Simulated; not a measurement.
# ReHg3Ru: one candidate of a structure search, part 4 of 4

Where does this trial cell of ReHg3Ru go when cell and atoms are let free?

DFT PBE, scalar-relativistic, plane waves, PAW. Earlier steps stand in the parts before.

## Step 5: Relaxation on the finer mesh

The end of the coarse run is made exact in the group found at a tolerance of 0.06 Å and reduced to its primitive cell.

Contents of input.yaml:

```yaml
crystal:
  lattice:
    - [5.0352880041, 0.0, 0.0]
    - [0.0, 5.0352880041, 0.0]
    - [0.0, 0.0, 5.0352880041]
  atoms:
    - { symbol: Re, position: [0.0, 0.0, 0.0], spin: 4.63 }
    - { symbol: Hg, position: [0.0, 0.5, 0.5] }
    - { symbol: Hg, position: [0.5, 0.0, 0.5] }
    - { symbol: Hg, position: [0.5, 0.5, 0.0] }
    - { symbol: Ru, position: [0.5, 0.5, 0.5], spin: 0.95 }
basis:
  ecutwfc: 420
kpoints:
  mp_grid: { grid: [8, 8, 8] }
hamiltonian:
  xc: pbe
scf:
  occupations: { method: gaussian, width: 0.1 }
output:
  forces: true
  stress: true
  eigenvalues: true
  populations: true
  write_density: true
  write_potential: true
  elf: true
  volumetric_format: npy
magnetization:
  spin_polarized: true
relax:
  adjacent_minimum: "off"
  f_tol: 0.01
  max_steps: 80
  cell: { stress_tol: 0.05 }
```

Run with:

```
$ dft run input.yaml --threads 1 --pin off --max-ram 2560MiB --backend cpu --events-out ev --progress --plain --runs-dir out
```

The program printed:

```text
Warning: RAYON_NUM_THREADS=1 ignored (pool sized by the plan → 1); use --threads N
Engine: dft, aarch64-unknown-linux-gnu
Pseudopotentials: kind: paw
Pseudopotential: Re, paw, valence charge 15, recommended cutoff 420 eV (normal), Re.paw
Pseudopotential: Hg, paw, valence charge 20, recommended cutoff 420 eV (normal), Hg.paw
Pseudopotential: Ru, paw, valence charge 16, recommended cutoff 420 eV (normal), Ru.paw
Functional definition: PBE
  parameter kappa = 0.804
  parameter beta = 0.06672455060314922
  exchange = pbe_x(kappa = kappa, mu = beta*pi^2/3)
  correlation = pbe_c(beta = beta)
Crystal: 5 atoms, lattice volume = 127.665 Å³
Basis set: ecut = 420 eV, 2517 PW (Γ), exchange–correlation on 72×72×72 points (8 copies of the dense FFT grid, shifted against one another)
Bands: 58, of which v1, the nominal top of the filled ones, is band 46 counted from 1 (45 counted from 0)
Symmetry: 48 space group operations
Space group: Pm-3m (ITA 221), of the structure as read, at distance tolerance 5.0e-5 Å
Magnetic group: BNS 221.92 (UNI 1594), of the structure as read, at distance tolerance 5.0e-5 Å
k-points: 35 of 512
Non-local potential: Re, projectors of the file, l = 0: 3, l = 1: 2, l = 2: 2, l = 3: 1
Non-local potential: Hg, projectors of the file, l = 0: 3, l = 1: 2, l = 2: 2, l = 3: 1
Non-local potential: Ru, projectors of the file, l = 0: 3, l = 1: 2, l = 2: 2, l = 3: 1
PAW form: soft (Blöchl's): semilocal exchange-correlation on the pseudo side does not see the compensation charge
PAW one-centre angular grid: Re, 590 points (default); XC on 64 Gauss nodes
PAW one-centre angular grid: Hg, 590 points (default); XC on 64 Gauss nodes
PAW one-centre angular grid: Ru, 590 points (default); XC on 64 Gauss nodes
Initial density: superposition of atomic densities (chi_scale 0.1, normalization cell)
Starting moments: Σ|m| = 5.58 μB on 2 of 5 sites
Initial wavefunctions: pseudopotential atomic-orbital guess
Functional: x = pbe(κ = 0.804, μ = 0.2195149727645171), c = pbe(β = 0.06672455060314922)
iter 1 solved again at ethr=1.61e-3 eV; its pass at ethr=3.10e-3 eV (dr2=1.46e0 eV) is discarded
SCF iter   1: F=—  HF=-58178.557894 eV  |F-HF|=—  |Δ(HF+E_count)|=         —  Δρ=1.88e-2 (↑1.51e-2 ↓1.88e-2)  dr2=1.48e0  dr2_m=6.64e-2  M=5.627 μB ∫|m|=5.773 μB  β_m=0.30  ethr=1.61e-3  ⟨swp⟩=1.3  Hψ=18623  notcnv=0
Mixer restart at iter 1: flushing history
preconditioner: auto → Kerker (q_TF=auto, 2.579 Å⁻¹)  [metal: Δε(μ)=0.012 eV  Ē_g=8.667 eV  σ=0.100 eV  W_gap=0.07  n_scr=32 (ndim 8)  ℏωp=23.5 eV  f_vac=0.016  D(μ)=3.77/eV (n_scr^D=26)]
spin=Collinear: Kerker preconditioning applied to the charge; magnetization (m = ρ↑ − ρ↓) channel mixes plain (no charge-response kernel on spin).
SCF iter   2: F=—  HF=-58178.387937 eV  |F-HF|=—  |Δ(HF+E_count)|=   1.70e-1  Δρ=1.35e-2 (↑1.09e-2 ↓1.35e-2)  dr2=9.36e-1  dr2_m=3.62e-2  M=5.629 μB ∫|m|=5.805 μB  β_m=0.65  ethr=1.61e-3  ⟨swp⟩=1.5  Hψ=4173  notcnv=0
SCF iter   3: F=—  HF=-58178.315906 eV  |F-HF|=—  |Δ(HF+E_count)|=   7.20e-2  Δρ=3.62e-3 (↑3.39e-3 ↓3.62e-3)  dr2=1.33e-1  dr2_m=1.05e-3  M=5.594 μB ∫|m|=5.876 μB  β_m=0.82  ethr=1.03e-3  ⟨swp⟩=2.2  Hψ=6816  notcnv=0  defer=271
SCF iter   4: F=—  HF=-58178.301759 eV  |F-HF|=—  |Δ(HF+E_count)|=         —  Δρ=3.48e-3 (↑1.21e-3 ↓3.48e-3)  dr2=1.70e-2  dr2_m=4.68e-3  M=5.581 μB ∫|m|=5.918 μB  β_m=0.82  ethr=1.47e-4  ⟨swp⟩=1.7  Hψ=5250  notcnv=0  defer=272
Mixer restart at iter 4: flushing history
SCF iter   5: F=—  HF=-58178.318814 eV  |F-HF|=—  |Δ(HF+E_count)|=   1.71e-2  Δρ=2.19e-3 (↑8.03e-4 ↓2.19e-3)  dr2=8.87e-3  dr2_m=2.06e-3  M=5.588 μB ∫|m|=5.945 μB  β_m=0.91  ethr=1.87e-5  ⟨swp⟩=2.0  Hψ=6254  notcnv=0  defer=279
SCF iter   6: F=—  HF=-58178.319685 eV  |F-HF|=—  |Δ(HF+E_count)|=   8.71e-4  Δρ=4.70e-4 (↑4.70e-4 ↓4.28e-4)  dr2=7.76e-4  dr2_m=1.64e-5  M=5.599 μB ∫|m|=5.974 μB  β_m=0.95  ethr=9.74e-6  ⟨swp⟩=2.0  Hψ=6382  notcnv=0  defer=325
SCF iter   7: F=—  HF=-58178.320624 eV  |F-HF|=—  |Δ(HF+E_count)|=   9.39e-4  Δρ=2.01e-4 (↑1.39e-4 ↓2.01e-4)  dr2=1.48e-4  dr2_m=7.53e-6  M=5.600 μB ∫|m|=5.974 μB  β_m=0.92  ethr=8.53e-7  ⟨swp⟩=2.0  Hψ=7281  notcnv=0  defer=290
SCF iter   8: F=—  HF=-58178.320684 eV  |F-HF|=—  |Δ(HF+E_count)|=   6.01e-5  Δρ=8.95e-5 (↑5.38e-5 ↓8.95e-5)  dr2=5.84e-5  dr2_m=1.13e-6  M=5.600 μB ∫|m|=5.973 μB  β_m=0.96  ethr=1.63e-7  ⟨swp⟩=2.5  Hψ=6551  notcnv=0  defer=288
SCF iter   9: F=—  HF=-58178.320695 eV  |F-HF|=—  |Δ(HF+E_count)|=   1.15e-5  Δρ=3.84e-5 (↑2.16e-5 ↓3.84e-5)  dr2=6.31e-6  dr2_m=2.39e-7  M=5.600 μB ∫|m|=5.973 μB  β_m=0.98  ethr=6.41e-8  ⟨swp⟩=2.0  Hψ=4824  notcnv=0  defer=288
SCF iter  10: F=—  HF=-58178.320696 eV  |F-HF|=—  |Δ(HF+E_count)|=   1.32e-6  Δρ=1.68e-5 (↑7.38e-6 ↓1.68e-5)  dr2=1.13e-6  dr2_m=6.44e-8  M=5.600 μB ∫|m|=5.973 μB  β_m=0.99  ethr=6.93e-9  ⟨swp⟩=2.5  Hψ=6096  notcnv=0  defer=288
SCF iter  11: F=—  HF=-58178.320697 eV  |F-HF|=—  |Δ(HF+E_count)|=   4.13e-7  Δρ=4.50e-6 (↑4.50e-6 ↓4.15e-6)  dr2=1.13e-7  dr2_m=4.77e-10  M=5.600 μB ∫|m|=5.973 μB  β_m=0.99  ethr=1.24e-9  ⟨swp⟩=2.0  Hψ=6122  notcnv=0  defer=288
SCF iter  12: F=—  HF=-58178.320697 eV  |F-HF|=—  |Δ(HF+E_count)|=   6.24e-8  Δρ=1.38e-6 (↑1.06e-6 ↓1.38e-6)  dr2=7.64e-9  dr2_m=2.15e-10  M=5.600 μB ∫|m|=5.973 μB  β_m=0.99  ethr=1.24e-10  ⟨swp⟩=2.0  Hψ=6862  notcnv=0  defer=288
SCF iter  13: F=-58178.320697 eV  HF=-58178.320697 eV  |F-HF|=1.65e-8  |Δ(HF+E_count)|=   9.75e-9  Δρ=1.79e-6 (↑6.61e-7 ↓1.79e-6)  dr2=1.89e-8  dr2_m=4.40e-10  M=5.600 μB ∫|m|=5.973 μB  ethr=8.40e-12  ⟨swp⟩=10.6  Hψ=24142  notcnv=0
SCF 1 converged in 13 iterations: F = -58178.320697 eV  dr2 = 1.89e-8
relax step   1: F+E_penalty+E_count = -58178.32069693 eV  Δ(F+E_penalty+E_count) = +0.000e0 eV  max|allowed force component| = 6.963e-29 eV/Å  Δτ_max = 0.0000 Å  P = +5.220 GPa  Ω = 127.665 Å³  (13 SCF iters, dr2 threshold 1.00e-7 eV, accepted)
[... 19 lines left out ...]
relax step   2: F+E_penalty+E_count = -58178.49226647 eV  Δ(F+E_penalty+E_count) = -1.716e-1 eV  max|allowed force component| = 4.481e-29 eV/Å  Δτ_max = 0.0000 Å  P = -0.271 GPa  Ω = 140.514 Å³  energy of the carried Pulay correction = -4.618e-3 eV  (10 SCF iters, dr2 threshold 5.00e-7 eV, accepted)
[... 14 lines left out ...]
relax step   3: F+E_penalty+E_count = -58178.49320227 eV  Δ(F+E_penalty+E_count) = -9.358e-4 eV  max|allowed force component| = 1.315e-29 eV/Å  Δτ_max = 0.0000 Å  P = -0.050 GPa  Ω = 139.820 Å³  energy of the carried Pulay correction = -4.380e-3 eV  (9 SCF iters, dr2 threshold 1.83e-7 eV, accepted)
[... 14 lines left out ...]
relax step   4: F+E_penalty+E_count = -58178.49328091 eV  Δ(F+E_penalty+E_count) = -7.864e-5 eV  max|allowed force component| = 2.766e-29 eV/Å  Δτ_max = 0.0000 Å  P = +0.001 GPa  Ω = 139.663 Å³  energy of the carried Pulay correction = -4.326e-3 eV  (9 SCF iters, dr2 threshold 6.33e-9 eV, accepted)
[... 18 lines left out ...]
relax step   5: F+E_penalty+E_count = -58178.49681081 eV  Δ(F+E_penalty+E_count) = -3.530e-3 eV  max|allowed force component| = 3.397e-29 eV/Å  Δτ_max = 0.0000 Å  P = -0.019 GPa  Ω = 139.663 Å³  stress off target by 1.89e-2 GPa  SCF on the basis re-selected at this cell (its energy is not comparable with the rows above)  (13 SCF iters)
basis re-selected at this cell: Δ(F+E_penalty+E_count) = -3.530e-3 eV, ΔP = -0.019 GPa vs the last step (what re-selecting the basis moved, of the pressure what is left beyond the Pulay correction that the steps carried, after the strain that the cell walked since its last selection, with what the two solves' SCF thresholds leave and, on support functions, any second-order correction that the steps lacked; it is no measure of the basis error at this ecutwfc). This SCF's stress stands 1.89e-2 GPa from its target on what of the cell is left free (relax.cell.stress_tol is 5.00e-2 GPa) and its largest allowed force component is 3.40e-29 eV/Å (relax.f_tol is 1.00e-2 eV/Å): within both
SCF converged after 13 iterations
Magnetization: 5.8880 μB (48.4440 up, 42.5560 down)
Absolute magnetization: 6.2137 μB (∫|ρ↑−ρ↓|, with the PAW one-centre terms)
Spin contamination: 0.1739 ħ² per cell (⟨S²⟩ above its minimum at these occupations)
Per-site moments (μB) at R_I (Å): [(4.522132024393721, 1.513338183341693), (0.03140260031034805, 1.0700916916694418), (0.031402600310347806, 1.0700916916694418), (0.03140260031034819, 1.0700916916694418), (0.9465240720292233, 1.0700916916694418)]
Free energy (F): -58178.496811 eV
Harris-Foulkes:  -58178.496811 eV  (|F-HF|=7.28e-12)
Internal energy: -58178.480744 eV  (E = F + TS)
E sigma→0 (E₀):  -58178.488777 eV
Entropy (-TS):   -0.016067 eV (-3.213 meV/atom)
Fermi energy:    11.053828 eV
--- Per-component energies (eV) ---
  E_band       = -1855.891661
  E_kinetic    = 2859.536933
  E_local      = -12979.116530  (includes V_loc(G=0)·N_el)
  E_nonlocal   = 620.448024
  E_hartree    = 5329.854310
  E_xc         = -1248.099533
  E_vxc        = -1320.098347  (∫ρ·V_xc dr)
  E_paw        = -41957.595481  (= ΣΔE_a)
  E_vpaw       = -1696.373055  (= ΣTr[D̂ρ^β])
  E_aug_tail   = 0.002614  (compensation charges beyond the density's cutoff)
  E_ewald      = -10803.511083
  E_smearing   = -0.016067  (= −TS)
  E_closure    = -0.000000  (closes the sum)
  Σ components = -58178.496811   (vs F -58178.496811, Δ=0.00e0)
--- Forces (eV/Å), atoms counted from 1 ---
  atom   1  Re    -0.00000000    -0.00000000    -0.00000000
  atom   2  Hg     0.00000000     0.00000000     0.00000000
  atom   3  Hg     0.00000000     0.00000000    -0.00000000
  atom   4  Hg     0.00000000    -0.00000000     0.00000000
  atom   5  Ru    -0.00000000     0.00000000     0.00000000
  max |Σ_I F_I| component: 3.00e-29 eV/Å
--- Stress (GPa, compression-positive) ---
       -0.018901      -0.000000       0.000000
       -0.000000      -0.018901       0.000000
        0.000000       0.000000      -0.018901
  P = ⅓ Tr σ = -0.0189 GPa (-0.189 kbar)
--- Band table (eV; the first three rows and the last of 70) ---
  k-point 0 ↑: bands = ["-103.3193", "-103.3192", "-103.3192", "-70.1341", "-61.0084", "-51.8476", "-51.8476", "-51.8476", "-51.7228", "-51.7228", "-51.7228", "-51.7224", "-51.7224", "-51.7224", "-32.2669", "-32.2669", "-32.2669", "-31.0920", "-31.0920", "-31.0920", "3.3203", "3.8618", "3.8618", "3.9873", "3.9873", "3.9873", "4.4169", "4.6416", "4.6416", "4.9141", "4.9141", "4.9141", "5.1958", "5.1958", "5.1958", "5.2690", "7.7648", "7.7648", "9.1328", "9.1328", "9.1328", "9.4106", "9.4106", "10.5778", "10.5778", "10.5778", "10.8356", "11.1723", "11.1723", "11.1723", "14.1516", "14.1516", "16.2833", "16.2833", "16.2833", "16.5060", "16.5060", "16.5060"]
[... 3 lines left out ...]
--- Relaxed structure (4 steps of the walk, 4 accepted, 1 SCFs on fresh bases) ---
  F+E_penalty+E_count = -58178.49681081 eV   max|allowed force component| = 3.397e-29 eV/Å   (the final SCF, on the basis selected at the relaxed cell)
  cell:  # Å, volume = 139.6629 Å³
    - [5.1883233535488085, 3.91605755358738e-33, 5.135813185032629e-34]
    - [3.91605755358738e-33, 5.1883233535488085, 2.5679065925163143e-34]
    - [5.135813185032629e-34, 2.5679065925163143e-34, 5.1883233535488085]
  atoms:
    - { symbol: Re, position: [-9.562163786952806e-35, -2.0419203919445854e-36, 9.243424994053997e-36] }
    - { symbol: Hg, position: [3.1873879289491387e-35, 0.5, 0.5] }
    - { symbol: Hg, position: [0.5, 2.1913292011715676e-36, 0.5] }
    - { symbol: Hg, position: [0.5, 0.5, -1.1155857751357539e-36] }
    - { symbol: Ru, position: [0.5, 0.5, 0.5] }
--- Löwdin populations: 5 sites ---
  site symbol       q [e]    m [muB]
     0     Re     14.8319     4.9531
     1     Hg     19.4381     0.0419
     2     Hg     19.4381     0.0419
     3     Hg     19.4381     0.0419
     4     Ru     16.9173     1.0064
  spilling = 0.010290 (of n_electrons = 91.000000)
```

Wall time 4.2 min (1 thread of Arm Neoverse V1, shared host); peak memory 0.69 GiB.

The steps of the relaxation:

| step | E - E(step 1) (eV/cell) | largest force component (eV/Å) | pressure (GPa) | volume (Å³) |
| --- | --- | --- | --- | --- |
| 1 | 0.0000 | 0.0000 | 5.22 | 127.67 |
| 2 | -0.1716 | 0.0000 | -0.27 | 140.51 |
| 3 | -0.1725 | 0.0000 | -0.05 | 139.82 |
| 4 | -0.1726 | 0.0000 | 0.00 | 139.66 |
| 5 | -0.1761 | 0.0000 | -0.02 | 139.66 |

Step 1 is the start. Step 5 repeats the geometry before it on a plane-wave basis chosen anew for that cell, so its energy need not be comparable with the rows above.

|  | before | after | change |
| --- | --- | --- | --- |
| a (Å) | 5.035 | 5.188 | +3.0 % |
| b (Å) | 5.035 | 5.188 | +3.0 % |
| c (Å) | 5.035 | 5.188 | +3.0 % |
| volume (Å³/atom) | 25.53 | 27.93 | +9.4 % |
| shortest distance (Å) | 2.518 | 2.594 | +3.0 % |
| space group (0.01 Å) | Pm-3m | Pm-3m | same |

Forces and stress were held to the start's 48 operations: a distortion of lower symmetry was not tested.

Per atom:

| atom | moment in the atom's sphere (μB) | Löwdin electrons |
| --- | --- | --- |
| Re1 | 4.52 | 14.83 |
| Hg2 | 0.03 | 19.44 |
| Hg3 | 0.03 | 19.44 |
| Hg4 | 0.03 | 19.44 |
| Ru5 | 0.95 | 16.92 |

The Löwdin counts miss 0.94 of the 91 electrons, which the atomic orbitals do not span, so they are no charges.

Density in a lattice plane of the grid's cell (edges 5.19 and 5.19 Å, at 0.500 of the third edge), which holds Hg and Ru.

Ten even steps from ' ' (0.02 e/Å³) to '@' (17.52 e/Å³):
```
                  ::==**##**==::                
                  ..::--==--::..                
                      ......                    
                                                
                                                
                                                
....                  ......                  ..
==--::..            ::------::            ..::--
##**==::          ..--==++==--..          ::==**
@@%%++::..        ::==++++++==::        ..::++%%
##**==::          ..--==++==--..          ::==**
==--::..            ::------::            ..::--
....                  ......                  ..
                                                
                                                
                                                
                      ......                    
                  ..::--==--::..                
                  ::==**##**==::                
                ..::++%%@@%%++::..              
```
Columns run along the first of these edges and rows up along the second, over one cell in 24 and 20 even steps from the bottom left corner. Atoms in the plane (fractional): Hg at (0.00, 0.50), Hg at (0.50, 1.00), Ru at (0.50, 0.50).

ELF in the same plane.

Values, 12 rows by 12 columns:
```
0.04 0.05 0.11 0.26 0.38 0.50 0.57 0.50 0.38 0.26 0.11 0.05
0.14 0.11 0.10 0.19 0.28 0.34 0.37 0.34 0.28 0.19 0.10 0.11
0.30 0.26 0.19 0.18 0.23 0.26 0.27 0.26 0.23 0.18 0.19 0.26
0.43 0.38 0.28 0.23 0.22 0.33 0.42 0.33 0.22 0.23 0.28 0.38
0.55 0.50 0.34 0.26 0.33 0.65 0.62 0.65 0.33 0.26 0.34 0.50
0.80 0.57 0.37 0.27 0.42 0.62 0.14 0.62 0.42 0.27 0.37 0.57
0.55 0.50 0.34 0.26 0.33 0.65 0.62 0.65 0.33 0.26 0.34 0.50
0.43 0.38 0.28 0.23 0.22 0.33 0.42 0.33 0.22 0.23 0.28 0.38
0.30 0.26 0.19 0.18 0.23 0.26 0.27 0.26 0.23 0.18 0.19 0.26
0.14 0.11 0.10 0.19 0.28 0.34 0.37 0.34 0.28 0.19 0.10 0.11
0.04 0.05 0.11 0.26 0.38 0.50 0.57 0.50 0.38 0.26 0.11 0.05
0.03 0.04 0.14 0.30 0.43 0.55 0.80 0.55 0.43 0.30 0.14 0.04
```
Columns run along the first of these edges and rows up along the second, over one cell in 12 and 12 even steps from the bottom left corner. Atoms in the plane (fractional): Hg at (0.00, 0.50), Hg at (0.50, 1.00), Ru at (0.50, 0.50).

Both are smooth fields of the valence electrons: close to the nuclei they are not physical.

Spin density (up less down) in a lattice plane of the grid's cell (edges 5.19 and 5.19 Å, at 0.500 of the third edge), which holds Hg and Ru.

Ten even steps from ' ' (-0.02 e/Å³) to '@' (0.59 e/Å³):
```
                                                
                                                
                                                
                                                
                                                
                                                
                  ......  ......                
                ..--==--  --==--..              
                  ::++##**##++::                
                    ..##@@##..                  
                  ::++##**##++::                
                ..--==--  --==--..              
                  ......  ......                
                                                
                                                
                                                
                                                
                                                
                                                
                                                
```
Columns run along the first of these edges and rows up along the second, over one cell in 24 and 20 even steps from the bottom left corner. Atoms in the plane (fractional): Hg at (0.00, 0.50), Hg at (0.50, 1.00), Ru at (0.50, 0.50).

## Step 6: Relaxation repeated from the relaxed cell

Contents of input.yaml:

```yaml
crystal:
  lattice:
    - [5.1883233535, 0.0, 0.0]
    - [0.0, 5.1883233535, 0.0]
    - [0.0, 0.0, 5.1883233535]
  atoms:
    - { symbol: Re, position: [0.0, 0.0, 0.0], spin: 4.97 }
    - { symbol: Hg, position: [0.0, 0.5, 0.5] }
    - { symbol: Hg, position: [0.5, 0.0, 0.5] }
    - { symbol: Hg, position: [0.5, 0.5, 0.0] }
    - { symbol: Ru, position: [0.5, 0.5, 0.5], spin: 1.04 }
basis:
  ecutwfc: 420
kpoints:
  mp_grid: { grid: [8, 8, 8] }
hamiltonian:
  xc: pbe
scf:
  occupations: { method: gaussian, width: 0.1 }
output:
  forces: true
  stress: true
  eigenvalues: true
  populations: true
magnetization:
  spin_polarized: true
relax:
  adjacent_minimum: "off"
  f_tol: 0.01
  max_steps: 80
  cell: { stress_tol: 0.05 }
```

Run with:

```
$ dft run input.yaml --threads 1 --pin off --max-ram 2560MiB --backend cpu --events-out ev --progress --plain --runs-dir out
```

The program printed, cut to the lines that bear on the results:

```text
Warning: RAYON_NUM_THREADS=1 ignored (pool sized by the plan → 1); use --threads N
[...]
[... 5 set-up lines as earlier in the session ...]
[...]
Crystal: 5 atoms, lattice volume = 139.663 Å³
[...]
    - [0.0, 0.0, 5.1883233535]
  atoms:
    - { symbol: Re, position: [0.0, 0.0, 0.0] }
    - { symbol: Hg, position: [0.0, 0.5, 0.5] }
    - { symbol: Hg, position: [0.5, 0.0, 0.5] }
    - { symbol: Hg, position: [0.5, 0.5, 0.0] }
    - { symbol: Ru, position: [0.5, 0.5, 0.5] }
--- Löwdin populations: 5 sites ---
  site symbol       q [e]    m [muB]
     0     Re     14.8319     4.9531
     1     Hg     19.4381     0.0419
     2     Hg     19.4381     0.0419
     3     Hg     19.4381     0.0419
     4     Ru     16.9173     1.0064
  spilling = 0.010290 (of n_electrons = 91.000000)
```

Run time: 1.7 min. Hardware: 1 thread of Arm Neoverse V1, shared host; peak memory 0.7 GiB.

Step by step:

```csv
step,E - E(step 1) (eV/cell),largest force component (eV/Å),pressure (GPa),volume (Å³)
1,0.0000,0.0000,-0.02,139.66
2,0.0000,0.0000,-0.02,139.66
```

Step 1 is the start. Step 2 repeats the geometry before it on a plane-wave basis chosen anew for that cell, so its energy need not be comparable with the rows above.

|  | before | after | change |
| --- | --- | --- | --- |
| a (Å) | 5.188 | 5.188 | 0.0 % |
| b (Å) | 5.188 | 5.188 | 0.0 % |
| c (Å) | 5.188 | 5.188 | 0.0 % |
| volume (Å³/atom) | 27.93 | 27.93 | 0.0 % |
| shortest distance (Å) | 2.594 | 2.594 | 0.0 % |
| space group (0.01 Å) | Pm-3m | Pm-3m | same |

The run keeps the 48 symmetry operations of the start, so it could not have lowered the symmetry.

Site by site:

| atom | moment in the atom's sphere (μB) | Löwdin electrons |
| --- | --- | --- |
| Re1 | 4.52 | 14.83 |
| Hg2 | 0.03 | 19.44 |
| Hg3 | 0.03 | 19.44 |
| Hg4 | 0.03 | 19.44 |
| Ru5 | 0.95 | 16.92 |

The Löwdin counts miss 0.94 of the 91 electrons, which the atomic orbitals do not span, so they are no charges.

## Step 7: Results

What follows sums up all 4 parts. Changes of volume or cell count from the first structure of part 1.

| quantity | value |
| --- | --- |
| symmetry at the end (tolerance 0.05 Å) | space group Pm-3m (No. 221) |
| conventional cell | a = 5.188 Å, b = 5.188 Å, c = 5.188 Å, α = 90.00°, β = 90.00°, γ = 90.00° |
| volume | 27.93 Å³/atom |
| energy over the elements | +1.72 eV/atom |
| gap on the mesh | none (metal) |
| total moment | 5.89 μB/cell |

What this shows: The space group Pm-3m (No. 221) is kept, and the volume per atom grows by 40.5 % from the first guess. The formation energy is positive, so the separate elements lie lower. No finished test with a distortion of lower symmetry is shown, so the end may be a saddle point. The runs treat Hg, Re without spin-orbit coupling. Other magnetic orders were not searched.
